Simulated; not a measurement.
# GaB5Sb6: from a guess to a relaxed structure, part 2 of 3

The task: take a trial cell of GaB5Sb6 to zero force and stress.

DFT PBE, scalar-relativistic, plane waves, PAW. Earlier steps stand in the parts before.

## 3. Coarse relaxation

Contents of input.yaml:

```yaml
crystal:
  lattice:
    - [2.70576726, -8.11730178, 0.0]
    - [2.70576726, 8.11730178, 0.0]
    - [0.0, 0.0, 5.41153452]
  atoms:
    - { symbol: Ga, position: [0.0, 0.0, 0.5] }
    - { symbol: B, position: [0.83333333, 0.16666667, 0.0] }
    - { symbol: B, position: [0.5, 0.5, 0.0] }
    - { symbol: B, position: [0.66666667, 0.33333333, 0.5] }
    - { symbol: B, position: [0.16666667, 0.83333333, 0.0] }
    - { symbol: B, position: [0.33333333, 0.66666667, 0.5] }
    - { symbol: Sb, position: [0.83333333, 0.66666667, 0.25] }
    - { symbol: Sb, position: [0.5, 0.0, 0.25] }
    - { symbol: Sb, position: [0.66666667, 0.83333333, 0.75] }
    - { symbol: Sb, position: [0.16666667, 0.33333333, 0.25] }
    - { symbol: Sb, position: [0.33333333, 0.16666667, 0.75] }
    - { symbol: Sb, position: [0.0, 0.5, 0.75] }
basis:
  ecutwfc: 420
kpoints:
  mp_grid: { grid: [4, 4, 4] }
hamiltonian:
  xc: pbe
scf:
  occupations: { method: gaussian, width: 0.1 }
  lower_state_search: "off"
output:
  forces: true
  stress: true
  eigenvalues: true
relax:
  adjacent_minimum: "off"
  f_tol: 0.04
  max_steps: 70
  cell: { stress_tol: 0.4 }
```

The run is started by

```sh
$ dft run input.yaml --threads 1 --pin off --max-ram 2560MiB --backend cpu --events-out ev --progress --plain --runs-dir out
```

Log:

```text
Warning: RAYON_NUM_THREADS=1 ignored (pool sized by the plan → 1); use --threads N
Engine: dft, x86_64-unknown-linux-gnu
Pseudopotentials: kind: paw
Pseudopotential: Ga, paw, valence charge 13, recommended cutoff 420 eV (normal), Ga.paw
Pseudopotential: B, paw, valence charge 3, recommended cutoff 420 eV (normal), B.paw
Pseudopotential: Sb, paw, valence charge 15, recommended cutoff 420 eV (normal), Sb.paw
Functional definition: PBE
  parameter kappa = 0.804
  parameter beta = 0.06672455060314922
  exchange = pbe_x(kappa = kappa, mu = beta*pi^2/3)
  correlation = pbe_c(beta = beta)
Crystal: 12 atoms, lattice volume = 237.713 Å³
Basis set: ecut = 420 eV, 4597 PW (Γ), exchange–correlation on 120×120×80 points (8 copies of the dense FFT grid, shifted against one another)
Bands: 71, of which v1, the nominal top of the filled ones, is band 59 counted from 1 (58 counted from 0)
Symmetry: 4 space group operations
Space group: C222 (ITA 21), of the structure as read, at distance tolerance 6.2e-5 Å
k-points: 21 of 64 (time reversal used)
Non-local potential: Ga, projectors of the file, l = 0: 2, l = 1: 2, l = 2: 3, l = 3: 1
Non-local potential: B, projectors of the file, l = 0: 2, l = 1: 2, l = 2: 1
Non-local potential: Sb, projectors of the file, l = 0: 2, l = 1: 2, l = 2: 2, l = 3: 2
PAW form: soft (Blöchl's): semilocal exchange-correlation on the pseudo side does not see the compensation charge
PAW one-centre angular grid: Ga, 590 points (default); XC on 64 Gauss nodes
PAW one-centre angular grid: B, 110 points (default); XC on 64 Gauss nodes
PAW one-centre angular grid: Sb, 590 points (default); XC on 64 Gauss nodes
Initial density: superposition of atomic densities (neutral atoms: chi_scale 0, normalization atom), corrected by the library's trained network
Initial wavefunctions: pseudopotential atomic-orbital guess
Functional: x = pbe(κ = 0.804, μ = 0.2195149727645171), c = pbe(β = 0.06672455060314922)
SCF iter   1: F=—  HF=-43463.738580 eV  |F-HF|=—  |Δ(HF+E_count)|=         —  Δρ=2.02e-3  dr2=1.51e-2  ethr=1.77e-3  ⟨swp⟩=6.6  Hψ=5857  notcnv=0
preconditioner: auto → Resta (q_TF=auto, 2.428 Å⁻¹)  ε∞=4.2  [insulator: Δε(μ)=0.534 eV  Ē_g=10.303 eV  σ=0.100 eV  W_gap=1.00  n_scr=48 (ndim 8)  ℏωp=18.3 eV  f_vac=0.012  D(μ)=0.00/eV (n_scr^D=0)  ε∞_Penn≈4.2]
SCF iter   2: F=—  HF=-43463.737368 eV  |F-HF|=—  |Δ(HF+E_count)|=   1.21e-3  Δρ=1.06e-3  dr2=3.93e-3  ethr=1.28e-5  ⟨swp⟩=2.0  Hψ=2475  notcnv=0
SCF iter   3: F=—  HF=-43463.738368 eV  |F-HF|=—  |Δ(HF+E_count)|=   9.99e-4  Δρ=4.39e-4  dr2=7.77e-4  ethr=3.33e-6  ⟨swp⟩=2.0  Hψ=1644  notcnv=0
SCF iter   4: F=—  HF=-43463.738866 eV  |F-HF|=—  |Δ(HF+E_count)|=   4.99e-4  Δρ=1.23e-4  dr2=4.27e-5  ethr=6.59e-7  ⟨swp⟩=2.0  Hψ=1884  notcnv=0
SCF iter   5: F=—  HF=-43463.738940 eV  |F-HF|=—  |Δ(HF+E_count)|=   7.34e-5  Δρ=3.36e-5  dr2=2.77e-6  ethr=3.62e-8  ⟨swp⟩=2.0  Hψ=1985  notcnv=0
SCF iter   6: F=—  HF=-43463.738944 eV  |F-HF|=—  |Δ(HF+E_count)|=   3.81e-6  Δρ=1.56e-5  dr2=5.99e-7  ethr=2.34e-9  ⟨swp⟩=2.0  Hψ=2620  notcnv=0
SCF iter   7: F=-43463.738943 eV  HF=-43463.738943 eV  |F-HF|=8.61e-8  |Δ(HF+E_count)|=   3.08e-7  Δρ=6.55e-6  dr2=7.92e-8  ethr=8.47e-11  ⟨swp⟩=8.6  Hψ=6537  notcnv=0
SCF 1 converged in 7 iterations: F = -43463.738943 eV  dr2 = 7.92e-8
relax step   1: F+E_penalty+E_count = -43463.73894339 eV  Δ(F+E_penalty+E_count) = +0.000e0 eV  max|allowed force component| = 2.263e0 eV/Å  Δτ_max = 0.0000 Å  P = +2.786 GPa  Ω = 237.713 Å³  (7 SCF iters, dr2 threshold 1.00e-7 eV, accepted)
Crystal: 12 atoms, lattice volume = 237.685 Å³
Basis set: ecut = 420 eV, 4613 PW (Γ), exchange–correlation on 120×120×80 points (8 copies of the dense FFT grid, shifted against one another)
Initial density: handed on by an earlier stage of this run
Initial wavefunctions: those handed on with the density
iter 1 solved again at ethr=1.39e-4 eV; its pass at ethr=3.10e-3 eV (dr2=1.64e-1 eV) is discarded
SCF iter   1: F=—  HF=-43465.085887 eV  |F-HF|=—  |Δ(HF+E_count)|=         —  Δρ=1.07e-2  dr2=1.65e-1  ethr=1.39e-4  ⟨swp⟩=1.0  Hψ=7182  notcnv=0
preconditioner: auto → Resta (q_TF=auto, 2.428 Å⁻¹)  ε∞=4.3  [insulator: Δε(μ)=0.230 eV  Ē_g=10.163 eV  σ=0.100 eV  W_gap=0.90  n_scr=48 (ndim 8)  ℏωp=18.3 eV  f_vac=0.008  D(μ)=0.14/eV (n_scr^D=0)  ε∞_Penn≈4.3]
SCF iter   2: F=—  HF=-43465.066448 eV  |F-HF|=—  |Δ(HF+E_count)|=   1.94e-2  Δρ=5.59e-3  dr2=4.33e-2  ethr=1.39e-4  ⟨swp⟩=2.0  Hψ=1571  notcnv=0
SCF iter   3: F=—  HF=-43465.065425 eV  |F-HF|=—  |Δ(HF+E_count)|=   1.02e-3  Δρ=1.09e-3  dr2=3.19e-3  ethr=3.67e-5  ⟨swp⟩=2.1  Hψ=1857  notcnv=0
SCF iter   4: F=—  HF=-43465.065811 eV  |F-HF|=—  |Δ(HF+E_count)|=   3.86e-4  Δρ=3.75e-4  dr2=3.43e-4  ethr=2.71e-6  ⟨swp⟩=2.0  Hψ=2100  notcnv=0
SCF iter   5: F=—  HF=-43465.065881 eV  |F-HF|=—  |Δ(HF+E_count)|=   6.97e-5  Δρ=1.55e-4  dr2=6.01e-5  ethr=2.91e-7  ⟨swp⟩=2.0  Hψ=2101  notcnv=0
SCF iter   6: F=—  HF=-43465.065888 eV  |F-HF|=—  |Δ(HF+E_count)|=   7.23e-6  Δρ=5.58e-5  dr2=1.15e-5  ethr=5.09e-8  ⟨swp⟩=2.0  Hψ=2100  notcnv=0
SCF iter   7: F=-43465.065895 eV  HF=-43465.065894 eV  |F-HF|=1.17e-6  |Δ(HF+E_count)|=   5.67e-6  Δρ=2.16e-5  dr2=1.20e-6  ethr=1.02e-9  ⟨swp⟩=5.8  Hψ=6634  notcnv=0
SCF 2 converged in 7 iterations: F = -43465.065895 eV  dr2 = 1.20e-6
relax step   2: F+E_penalty+E_count = -43465.06589473 eV  Δ(F+E_penalty+E_count) = -1.327e0 eV  max|allowed force component| = 6.254e-1 eV/Å  Δτ_max = 0.1966 Å  P = +0.833 GPa  Ω = 237.685 Å³  energy of the carried Pulay correction = +1.382e-5 eV  (7 SCF iters, dr2 threshold 1.20e-6 eV, accepted)
Crystal: 12 atoms, lattice volume = 239.174 Å³
Basis set: ecut = 420 eV, 4649 PW (Γ), exchange–correlation on 120×120×80 points (8 copies of the dense FFT grid, shifted against one another)
iter 1 solved again at ethr=2.11e-5 eV; its pass at ethr=3.10e-3 eV (dr2=2.49e-2 eV) is discarded
SCF iter   1: F=—  HF=-43465.115976 eV  |F-HF|=—  |Δ(HF+E_count)|=         —  Δρ=2.99e-3  dr2=2.49e-2  ethr=2.11e-5  ⟨swp⟩=1.5  Hψ=6991  notcnv=0
preconditioner: auto → Resta (q_TF=auto, 2.425 Å⁻¹)  ε∞=4.3  [insulator: Δε(μ)=0.301 eV  Ē_g=10.108 eV  σ=0.100 eV  W_gap=0.97  n_scr=48 (ndim 8)  ℏωp=18.3 eV  f_vac=0.008  D(μ)=0.05/eV (n_scr^D=0)  ε∞_Penn≈4.3]
SCF iter   2: F=—  HF=-43465.110965 eV  |F-HF|=—  |Δ(HF+E_count)|=   5.01e-3  Δρ=1.60e-3  dr2=6.87e-3  ethr=2.11e-5  ⟨swp⟩=1.9  Hψ=1618  notcnv=0
SCF iter   3: F=—  HF=-43465.109536 eV  |F-HF|=—  |Δ(HF+E_count)|=   1.43e-3  Δρ=2.96e-4  dr2=2.37e-4  ethr=5.82e-6  ⟨swp⟩=2.0  Hψ=1932  notcnv=0
SCF iter   4: F=—  HF=-43465.109552 eV  |F-HF|=—  |Δ(HF+E_count)|=   1.63e-5  Δρ=1.10e-4  dr2=2.95e-5  ethr=2.01e-7  ⟨swp⟩=2.0  Hψ=2100  notcnv=0
SCF iter   5: F=—  HF=-43465.109569 eV  |F-HF|=—  |Δ(HF+E_count)|=   1.65e-5  Δρ=6.28e-5  dr2=8.57e-6  ethr=2.50e-8  ⟨swp⟩=2.0  Hψ=2100  notcnv=0
SCF iter   6: F=-43465.109565 eV  HF=-43465.109564 eV  |F-HF|=4.28e-7  |Δ(HF+E_count)|=   4.28e-6  Δρ=1.53e-5  dr2=7.51e-7  ethr=1.02e-9  ⟨swp⟩=5.4  Hψ=6717  notcnv=0
SCF 3 converged in 6 iterations: F = -43465.109565 eV  dr2 = 7.51e-7
relax step   3: F+E_penalty+E_count = -43465.10956487 eV  Δ(F+E_penalty+E_count) = -4.367e-2 eV  max|allowed force component| = 1.393e-1 eV/Å  Δτ_max = 0.0632 Å  P = +0.231 GPa  Ω = 239.174 Å³  energy of the carried Pulay correction = -7.204e-4 eV  (6 SCF iters, dr2 threshold 1.20e-6 eV, accepted)
Crystal: 12 atoms, lattice volume = 239.703 Å³
Basis set: ecut = 420 eV, 4669 PW (Γ), exchange–correlation on 120×120×80 points (8 copies of the dense FFT grid, shifted against one another)
iter 1 solved again at ethr=2.21e-6 eV; its pass at ethr=3.10e-3 eV (dr2=2.61e-3 eV) is discarded
SCF iter   1: F=—  HF=-43465.119341 eV  |F-HF|=—  |Δ(HF+E_count)|=         —  Δρ=9.82e-4  dr2=2.54e-3  ethr=2.21e-6  ⟨swp⟩=2.0  Hψ=6807  notcnv=0
preconditioner: auto → Resta (q_TF=auto, 2.424 Å⁻¹)  ε∞=4.3  [insulator: Δε(μ)=0.303 eV  Ē_g=10.107 eV  σ=0.100 eV  W_gap=0.97  n_scr=48 (ndim 8)  ℏωp=18.3 eV  f_vac=0.007  D(μ)=0.04/eV (n_scr^D=0)  ε∞_Penn≈4.3]
SCF iter   2: F=—  HF=-43465.118865 eV  |F-HF|=—  |Δ(HF+E_count)|=   4.77e-4  Δρ=5.39e-4  dr2=7.00e-4  ethr=2.16e-6  ⟨swp⟩=1.9  Hψ=1584  notcnv=0
SCF iter   3: F=—  HF=-43465.118713 eV  |F-HF|=—  |Δ(HF+E_count)|=   1.52e-4  Δρ=7.88e-5  dr2=1.80e-5  ethr=5.93e-7  ⟨swp⟩=2.0  Hψ=1907  notcnv=0
SCF iter   4: F=—  HF=-43465.118713 eV  |F-HF|=—  |Δ(HF+E_count)|=   8.10e-7  Δρ=2.88e-5  dr2=2.06e-6  ethr=1.52e-8  ⟨swp⟩=2.0  Hψ=2100  notcnv=0
SCF iter   5: F=-43465.118714 eV  HF=-43465.118715 eV  |F-HF|=8.16e-7  |Δ(HF+E_count)|=   1.21e-6  Δρ=1.54e-5  dr2=4.29e-7  ethr=1.02e-9  ⟨swp⟩=7.3  Hψ=6138  notcnv=0
SCF 4 converged in 5 iterations: F = -43465.118714 eV  dr2 = 4.29e-7
relax step   4: F+E_penalty+E_count = -43465.11871376 eV  Δ(F+E_penalty+E_count) = -9.149e-3 eV  max|allowed force component| = 4.991e-2 eV/Å  Δτ_max = 0.0170 Å  P = +0.072 GPa  Ω = 239.703 Å³  energy of the carried Pulay correction = -9.801e-4 eV  (5 SCF iters, dr2 threshold 1.20e-6 eV, accepted)
Crystal: 12 atoms, lattice volume = 239.950 Å³
iter 1 solved again at ethr=1.10e-7 eV; its pass at ethr=3.10e-3 eV (dr2=1.30e-4 eV) is discarded
SCF iter   1: F=—  HF=-43465.118987 eV  |F-HF|=—  |Δ(HF+E_count)|=         —  Δρ=2.00e-4  dr2=1.50e-4  ethr=1.10e-7  ⟨swp⟩=3.0  Hψ=6629  notcnv=0
preconditioner: auto → Resta (q_TF=auto, 2.424 Å⁻¹)  ε∞=4.3  [insulator: Δε(μ)=0.307 eV  Ē_g=10.102 eV  σ=0.100 eV  W_gap=0.97  n_scr=48 (ndim 8)  ℏωp=18.3 eV  f_vac=0.007  D(μ)=0.04/eV (n_scr^D=0)  ε∞_Penn≈4.3]
SCF iter   2: F=—  HF=-43465.118964 eV  |F-HF|=—  |Δ(HF+E_count)|=   2.36e-5  Δρ=9.55e-5  dr2=2.81e-5  ethr=1.10e-7  ⟨swp⟩=2.0  Hψ=1823  notcnv=0
SCF iter   3: F=—  HF=-43465.118958 eV  |F-HF|=—  |Δ(HF+E_count)|=   5.23e-6  Δρ=2.41e-5  dr2=1.46e-6  ethr=2.38e-8  ⟨swp⟩=2.0  Hψ=2044  notcnv=0
SCF iter   4: F=—  HF=-43465.118958 eV  |F-HF|=—  |Δ(HF+E_count)|=   2.94e-8  Δρ=1.09e-5  dr2=2.79e-7  ethr=1.32e-10  ⟨swp⟩=7.1  Hψ=6556  notcnv=0
SCF iter   5: F=-43465.118958 eV  HF=-43465.118958 eV  |F-HF|=3.01e-8  |Δ(HF+E_count)|=   3.77e-8  Δρ=4.13e-6  dr2=5.41e-8  ethr=1.32e-10  ⟨swp⟩=5.0  Hψ=4768  notcnv=0
SCF 5 converged in 5 iterations: F = -43465.118958 eV  dr2 = 5.41e-8
relax step   5: F+E_penalty+E_count = -43465.11895843 eV  Δ(F+E_penalty+E_count) = -2.447e-4 eV  max|allowed force component| = 2.533e-3 eV/Å  Δτ_max = 0.0045 Å  P = -0.012 GPa  Ω = 239.950 Å³  energy of the carried Pulay correction = -1.101e-3 eV  (5 SCF iters, dr2 threshold 1.56e-7 eV, accepted)
Initial wavefunctions: pseudopotential atomic-orbital guess (no wavefunctions were taken with the density)
iter 1 solved again at ethr=6.51e-7 eV; its pass at ethr=3.10e-3 eV (dr2=7.68e-4 eV) is discarded
SCF iter   1: F=—  HF=-43465.119749 eV  |F-HF|=—  |Δ(HF+E_count)|=         —  Δρ=9.26e-5  dr2=5.16e-7  ethr=6.51e-7  ⟨swp⟩=3.0  Hψ=9303  notcnv=0
eigensolver tolerance schedule: the retry pair's looser diagonalisation over-reported the residual by 1486.91 of it (diagonalisation noise at 0.45 of the residual, at the tolerance the schedule requests for it); recorded, not acted on — ethr = c·dr2/N_el stays at c = 1.0e-1
SCF iter   2: F=—  HF=-43465.119991 eV  |F-HF|=—  |Δ(HF+E_count)|=   2.43e-4  Δρ=4.69e-5  dr2=1.58e-7  ethr=4.38e-10  ⟨swp⟩=2.6  Hψ=2921  notcnv=0
SCF iter   3: F=—  HF=-43465.120077 eV  |F-HF|=—  |Δ(HF+E_count)|=   8.54e-5  Δρ=3.03e-6  dr2=1.50e-8  ethr=1.34e-10  ⟨swp⟩=2.0  Hψ=2100  notcnv=0
SCF iter   4: F=-43465.120077 eV  HF=-43465.120077 eV  |F-HF|=1.34e-8  |Δ(HF+E_count)|=   1.50e-7  Δρ=1.08e-6  dr2=2.52e-9  ethr=6.51e-12  ⟨swp⟩=7.2  Hψ=5081  notcnv=0
SCF 6 converged in 4 iterations: F = -43465.120077 eV  dr2 = 2.52e-9
relax step   6: F+E_penalty+E_count = -43465.12007670 eV  Δ(F+E_penalty+E_count) = -1.118e-3 eV  max|allowed force component| = 2.591e-3 eV/Å  Δτ_max = 0.0000 Å  P = -0.009 GPa  Ω = 239.950 Å³  stress off target by 1.14e-2 GPa  SCF on the basis re-selected at this cell (its energy is not comparable with the rows above)  (4 SCF iters)
basis re-selected at this cell: Δ(F+E_penalty+E_count) = -1.118e-3 eV, ΔP = +0.003 GPa vs the last step (what re-selecting the basis moved, of the pressure what is left beyond the Pulay correction that the steps carried, after the strain that the cell walked since its last selection, with what the two solves' SCF thresholds leave and, on support functions, any second-order correction that the steps lacked; it is no measure of the basis error at this ecutwfc). This SCF's stress stands 1.14e-2 GPa from its target on what of the cell is left free (relax.cell.stress_tol is 4.00e-1 GPa) and its largest allowed force component is 2.59e-3 eV/Å (relax.f_tol is 4.00e-2 eV/Å): within both
SCF converged after 4 iterations
Free energy (F): -43465.120077 eV
Harris-Foulkes:  -43465.120077 eV  (|F-HF|=1.34e-8)
Internal energy: -43465.119879 eV  (E = F + TS)
E sigma→0 (E₀):  -43465.119978 eV
Entropy (-TS):   -0.000197 eV (-0.016 meV/atom)
Fermi energy:    10.043594 eV
--- Per-component energies (eV) ---
  E_band       = -1016.755576
  E_kinetic    = 1588.520829
  E_local      = -12013.390197  (includes V_loc(G=0)·N_el)
  E_nonlocal   = 2668.246222
  E_hartree    = 5487.465096
  E_xc         = -1055.038643
  E_vxc        = -820.025936  (∫ρ·V_xc dr)
  E_paw        = -29847.251568  (= ΣΔE_a)
  E_vpaw       = -3415.037476  (= ΣTr[D̂ρ^β])
  E_aug_tail   = -0.000143  (compensation charges beyond the density's cutoff)
  E_ewald      = -10293.671475
  E_smearing   = -0.000197  (= −TS)
  E_closure    = -0.000000  (closes the sum)
  Σ components = -43465.120077   (vs F -43465.120077, Δ=0.00e0)
--- Forces (eV/Å), atoms counted from 1 ---
  atom   1  Ga     0.00000000     0.00000000     0.00000000
  atom   2  B     -0.00000000    -0.00168571     0.00000000
  atom   3  B      0.00000000     0.00000000     0.00000000
  atom   4  B     -0.00000000    -0.00259075     0.00000000
  atom   5  B      0.00000000     0.00168571    -0.00000000
  atom   6  B     -0.00000000     0.00259075     0.00000000
  atom   7  Sb     0.00123544    -0.00073378    -0.00089616
  atom   8  Sb     0.00000000     0.00000000     0.00005561
  atom   9  Sb     0.00123544     0.00073378     0.00089616
  atom  10  Sb    -0.00123544     0.00073378    -0.00089616
  atom  11  Sb    -0.00123544    -0.00073378     0.00089616
  atom  12  Sb     0.00000000     0.00000000    -0.00005561
  max |Σ_I F_I| component: 1.02e-17 eV/Å
--- Stress (GPa, compression-positive) ---
       -0.009668       0.000000       0.000000
        0.000000      -0.005759       0.000000
        0.000000       0.000000      -0.011418
  P = ⅓ Tr σ = -0.0089 GPa (-0.089 kbar)
--- Band table (eV; the first three rows and the last of 21) ---
  k-point 0: bands = ["-19.4873", "-19.4863", "-19.4861", "-19.4808", "-19.4801", "-19.4702", "-19.4597", "-19.4528", "-19.4518", "-19.4422", "-19.3824", "-19.3779", "-19.3678", "-19.3612", "-19.3607", "-19.3554", "-19.3532", "-19.3457", "-19.3453", "-19.3439", "-19.3393", "-19.3386", "-19.3341", "-19.3340", "-19.3338", "-19.3336", "-19.3291", "-19.3259", "-19.3220", "-19.3207", "-5.1633", "-5.1589", "-5.1581", "-5.0986", "-5.0919", "-3.3502", "-1.4826", "-1.2762", "0.1934", "0.3904", "0.4568", "1.9217", "2.0291", "2.4376", "4.1625", "4.3266", "5.4753", "5.6117", "5.6188", "5.7382", "6.3324", "6.4089", "6.5703", "6.6284", "7.2256", "7.2644", "9.7090", "9.8345", "9.8912", "10.1985", "10.5039", "10.7060", "11.0301", "11.6074", "11.8170", "12.2004", "12.3389", "12.5248", "12.5444", "12.6562", "12.9156"]
  k-point 1: bands = ["-19.4865", "-19.4850", "-19.4824", "-19.4817", "-19.4796", "-19.4686", "-19.4611", "-19.4565", "-19.4515", "-19.4437", "-19.3787", "-19.3748", "-19.3658", "-19.3626", "-19.3622", "-19.3553", "-19.3520", "-19.3467", "-19.3452", "-19.3445", "-19.3405", "-19.3383", "-19.3370", "-19.3361", "-19.3320", "-19.3311", "-19.3299", "-19.3270", "-19.3234", "-19.3220", "-5.1639", "-5.1605", "-5.1599", "-5.0980", "-5.0913", "-3.0699", "-1.2589", "-1.1409", "-0.8315", "0.0875", "0.1023", "2.3261", "2.5127", "3.5358", "3.8004", "3.9473", "4.8541", "4.8634", "6.0061", "6.0698", "6.4536", "6.6765", "6.7793", "6.8833", "7.1265", "7.3064", "8.3062", "8.8744", "8.9910", "10.4805", "11.1854", "11.4812", "11.7453", "11.7497", "11.8079", "12.1703", "12.6491", "12.8785", "13.3106", "13.5891", "13.9346"]
  k-point 2: bands = ["-19.4849", "-19.4834", "-19.4829", "-19.4820", "-19.4725", "-19.4659", "-19.4651", "-19.4637", "-19.4491", "-19.4465", "-19.3731", "-19.3708", "-19.3667", "-19.3634", "-19.3626", "-19.3557", "-19.3495", "-19.3492", "-19.3454", "-19.3446", "-19.3442", "-19.3418", "-19.3356", "-19.3350", "-19.3318", "-19.3296", "-19.3293", "-19.3274", "-19.3266", "-19.3237", "-5.1643", "-5.1620", "-5.1620", "-5.0974", "-5.0906", "-2.3263", "-2.1547", "-0.7489", "-0.5706", "-0.5308", "-0.4160", "2.9165", "2.9719", "3.0990", "3.3257", "5.0414", "5.0728", "5.1179", "5.1213", "5.8094", "5.9237", "6.7558", "7.1937", "7.2975", "7.4231", "7.4373", "7.4861", "7.9335", "8.1557", "10.9184", "10.9770", "12.0808", "12.2446", "12.4978", "12.5296", "12.9517", "13.0597", "14.0357", "14.1518", "14.4780", "14.5499"]
  k-point 20: bands = ["-19.4848", "-19.4832", "-19.4829", "-19.4820", "-19.4725", "-19.4659", "-19.4651", "-19.4637", "-19.4490", "-19.4465", "-19.3739", "-19.3704", "-19.3670", "-19.3633", "-19.3629", "-19.3555", "-19.3509", "-19.3506", "-19.3445", "-19.3443", "-19.3431", "-19.3409", "-19.3358", "-19.3353", "-19.3317", "-19.3295", "-19.3293", "-19.3274", "-19.3265", "-19.3234", "-5.1645", "-5.1624", "-5.1617", "-5.0974", "-5.0905", "-1.9098", "-1.9013", "-1.8389", "-1.4319", "0.3851", "0.4178", "2.1411", "2.4111", "4.3812", "4.5210", "4.6010", "4.6708", "5.2242", "5.3622", "5.4573", "5.6042", "6.1362", "6.2614", "6.4403", "6.5237", "7.9143", "8.2711", "8.3975", "8.4020", "12.3884", "12.5059", "12.6254", "12.9262", "12.9398", "13.2615", "13.2986", "13.5920", "13.7227", "14.0313", "14.0332", "14.1098"]
--- Relaxed structure (5 steps of the walk, 5 accepted, 1 SCFs on fresh bases) ---
  F+E_penalty+E_count = -43465.12007670 eV   max|allowed force component| = 2.591e-3 eV/Å   (the final SCF, on the basis selected at the relaxed cell)
  cell:  # Å, volume = 239.9495 Å³
    - [2.7157747345897683, -8.130503104859377, 0.0]
    - [2.7157747345897683, 8.130503104859377, 0.0]
    - [0.0, 0.0, 5.433488545595807]
  atoms:
    - { symbol: Ga, position: [5.164583643553145e-19, 3.383692731983095e-19, 0.5] }
    - { symbol: B, position: [0.827976785342607, 0.17202321465739306, 4.808405461239138e-19] }
    - { symbol: B, position: [0.5, 0.5, 4.808405461239136e-19] }
    - { symbol: B, position: [0.668650475313861, 0.331349524686139, 0.5] }
    - { symbol: B, position: [0.17202321465739306, 0.827976785342607, 4.808405461239132e-19] }
    - { symbol: B, position: [0.331349524686139, 0.668650475313861, 0.5] }
    - { symbol: Sb, position: [0.8220445282360443, 0.6410418427866947, 0.22991766566315672] }
    - { symbol: Sb, position: [0.5, 0.0, 0.26011775231993145] }
    - { symbol: Sb, position: [0.6410418427866947, 0.8220445282360443, 0.7700823343368431] }
    - { symbol: Sb, position: [0.17795547176395557, 0.35895815721330526, 0.22991766566315675] }
    - { symbol: Sb, position: [0.35895815721330526, 0.17795547176395557, 0.7700823343368431] }
    - { symbol: Sb, position: [0.0, 0.5, 0.7398822476800684] }
```

Wall time 95 s (1 thread of Intel Xeon 6975P-C (Granite Rapids), shared host); peak memory 0.66 GiB.

Relaxation path:

```
step  E - E(step 1) (eV/cell)  largest force component (eV/Å)  pressure (GPa)  volume (Å³)
   1                   0.0000                          2.2625            2.79       237.71
   2                  -1.3270                          0.6254            0.83       237.68
   3                  -1.3706                          0.1393            0.23       239.17
   4                  -1.3798                          0.0499            0.07       239.70
   5                  -1.3800                          0.0025           -0.01       239.95
   6                  -1.3811                          0.0026           -0.01       239.95
```

Step 1 is the start. Step 6 repeats the geometry before it on a plane-wave basis chosen anew for that cell, so its energy need not be comparable with the rows above.

Lengths and angles in the start's conventional setting:

|  | before | after | change |
| --- | --- | --- | --- |
| a (Å) | 5.412 | 5.432 | +0.4 % |
| b (Å) | 16.235 | 16.261 | +0.2 % |
| c (Å) | 5.412 | 5.433 | +0.4 % |
| volume (Å³/atom) | 19.81 | 20.00 | +0.9 % |
| shortest distance (Å) | 2.343 | 2.301 | -1.8 % |
| space group (0.01 Å) | C222 | C222 | same |

The run keeps the 4 symmetry operations of the start, so it could not have lowered the symmetry.

(Continued in part 3 of 3.)
